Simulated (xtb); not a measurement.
# C3H11BO (SMILES C[OH+][BH-](C)C): GFN1-xTB

We compute a structure relaxation of C3H11BO. 

The results are computed with xtb 6.7.1.

4 further runs of the same task are left out: 1 that didn't finish, 3 set aside as unsound or not needed.

**1. The molecule**

C3H11BO: 16 atoms, total charge 0, spin state singlet. As SMILES, `C[OH+][BH-](C)C`. The run starts from this shape.

Bond lengths: C1–O2 1.416 Å, O2–B3 1.702 Å, B3–C4 1.616 Å, B3–C5 1.620 Å, C1–H6 1.092 Å, C1–H7 1.087 Å, C1–H8 1.090 Å, O2–H9 0.965 Å, B3–H10 1.186 Å, C4–H11 1.087 Å, C4–H12 1.091 Å, C4–H13 1.089 Å, C5–H14 1.087 Å, C5–H15 0.983 Å, C5–H16 1.090 Å. Some angles: C1–O2–B3 116.8°, O2–B3–C4 101.0°, O2–B3–C5 106.2°, C4–B3–C5 113.8°, C1–O2–H9 110.4°, B3–O2–H9 100.8°, O2–C1–H6 109.7°, O2–C1–H7 106.8°, O2–C1–H8 112.0°, O2–B3–H10 103.2°.

**2. A structure relaxation at GFN1-xTB**

Input file geom.xyz:

```xyz
16

C     -0.164473     1.867404     0.999060
O      0.548052     0.650816     0.862408
B      0.231370    -0.270218    -0.533278
C      1.218009    -1.529143    -0.300911
C     -1.341159    -0.653882    -0.474896
H      0.134079     2.366201     1.923246
H      0.106265     2.486503     0.147231
H     -1.243687     1.711736     0.994363
H      0.286362     0.029067     1.552982
H      0.541833     0.460197    -1.415015
H      1.260420    -2.151829    -1.190955
H      0.898456    -2.175593     0.517466
H      2.239068    -1.215662    -0.088946
H     -1.565710    -1.396904    -1.236245
H     -1.605754    -1.051034     0.384836
H     -2.007039     0.187942    -0.664341
```

On the command line:

```
$ xtb geom.xyz -v --gfn 1 -o loose --parallel 1 | tee geom.out
```

Log:

```text
* xtb version 6.7.1
[...]
          :  # basis functions                  42          :
[...]
          :  # electrons                        32          :
[...]
          :  Hamiltonian                  GFN1-xTB          :
[...]
          :  net charge                          0          :
          :  unpaired electrons                  0          :
[...]
   *** convergence criteria satisfied after 10 iterations ***
[...]
   *** GEOMETRY OPTIMIZATION CONVERGED AFTER 7 ITERATIONS ***
[...]
   *** convergence criteria satisfied after 3 iterations ***
[...]
         ::                     SUMMARY                     ::
         :::::::::::::::::::::::::::::::::::::::::::::::::::::
         :: total energy             -18.381971856762 Eh    ::
         :: gradient norm              0.001106557356 Eh/a0 ::
         :: HOMO-LUMO gap              6.719612314588 eV    ::
         ::.................................................::
         :: HOMO orbital eigv.       -11.170116789913 eV    ::
         :: LUMO orbital eigv.        -4.450504475325 eV    ::
         ::.................................................::
         :: SCC energy               -18.584803494091 Eh    ::
         :: -> electrostatic           0.037553034696 Eh    ::
         :: repulsion energy           0.207898262104 Eh    ::
         :: dispersion energy         -0.005066624775 Eh    ::
         :: halogen bond corr.         0.000000000000 Eh    ::
         :: add. restraining           0.000000000000 Eh    ::
         :: total charge              -0.000000000000 e     ::
         ::.................................................::
[...]
        16        2.0000           -0.4104942             -11.1701 (HOMO)
        17                         -0.1635530              -4.4505 (LUMO)
[...]
     #   Z sym  total        # sym  WBO       # sym  WBO       # sym  WBO
 ---------------------------------------------------------------------------
     1   6      3.885 --     6      0.985     7      0.984     8      0.984
                             2      0.918
     2   8      2.225 --     1      0.918     9      0.846     3      0.407
     3   5      3.368 --     4      0.985     5      0.980    10      0.944
                             2      0.407
     4   6      3.968 --    13      0.985     3      0.985    12      0.984
                            11      0.977
     5   6      3.962 --    16      0.984    15      0.983     3      0.980
                            14      0.976
     6   1      1.010 --     1      0.985
     7   1      1.013 --     1      0.984
     8   1      1.010 --     1      0.984
     9   1      0.883 --     2      0.846
[...]
          | TOTAL ENERGY              -18.381971856762 Eh   |
          | GRADIENT NORM               0.001106557356 Eh/α |
          | HOMO-LUMO GAP               6.719612314588 eV   |
           -------------------------------------------------
[...]
```

Standard error:

```text
normal termination of xtb
```

Run time: 0.16 s. Hardware: 1 thread of Arm Neoverse N1, shared host.

Steps, from the record of the run:

```
step  energy from the first frame kept (eV)
   0                                 0.0000
   1                                -0.2557
   2                                -0.2718
   3                                -0.2757
   4                                -0.2772
   5                                -0.2788
   6                                -0.2795
```

After the run. Bond lengths: C1–O2 1.423 Å, O2–B3 1.776 Å, B3–C4 1.601 Å, B3–C5 1.605 Å, C1–H6 1.094 Å, C1–H7 1.090 Å, C1–H8 1.095 Å, O2–H9 0.967 Å, B3–H10 1.202 Å, C4–H11 1.092 Å, C4–H12 1.093 Å, C4–H13 1.091 Å, C5–H14 1.092 Å, C5–H15 1.094 Å, C5–H16 1.091 Å. Some angles: C1–O2–B3 117.7°, O2–B3–C4 100.5°, O2–B3–C5 103.6°, C4–B3–C5 116.0°, C1–O2–H9 111.3°, B3–O2–H9 103.6°, O2–C1–H6 109.6°, O2–C1–H7 106.9°, O2–C1–H8 111.3°, O2–B3–H10 100.4°.

**3. Summary of results**

Level: GFN1-xTB.

```
               quantity          value
total energy at the end   -18.38197 Eh
          dipole moment         4.81 D
            HOMO energy      -11.17 eV
            LUMO energy       -4.45 eV
          HOMO–LUMO gap        6.72 eV
      dispersion energy  -13.30 kJ/mol
```

At the final geometry: Bond lengths: C1–O2 1.423 Å, O2–B3 1.776 Å, B3–C4 1.601 Å, B3–C5 1.605 Å, C1–H6 1.094 Å, C1–H7 1.090 Å, C1–H8 1.095 Å, O2–H9 0.967 Å, B3–H10 1.202 Å, C4–H11 1.092 Å, C4–H12 1.093 Å, C4–H13 1.091 Å, C5–H14 1.092 Å, C5–H15 1.094 Å, C5–H16 1.091 Å. Some angles: C1–O2–B3 117.7°, O2–B3–C4 100.5°, O2–B3–C5 103.6°, C4–B3–C5 116.0°, C1–O2–H9 111.3°, B3–O2–H9 103.6°, O2–C1–H6 109.6°, O2–C1–H7 106.9°, O2–C1–H8 111.3°, O2–B3–H10 100.4°. The optimisation took 7 steps and changed the energy by -0.280 eV.
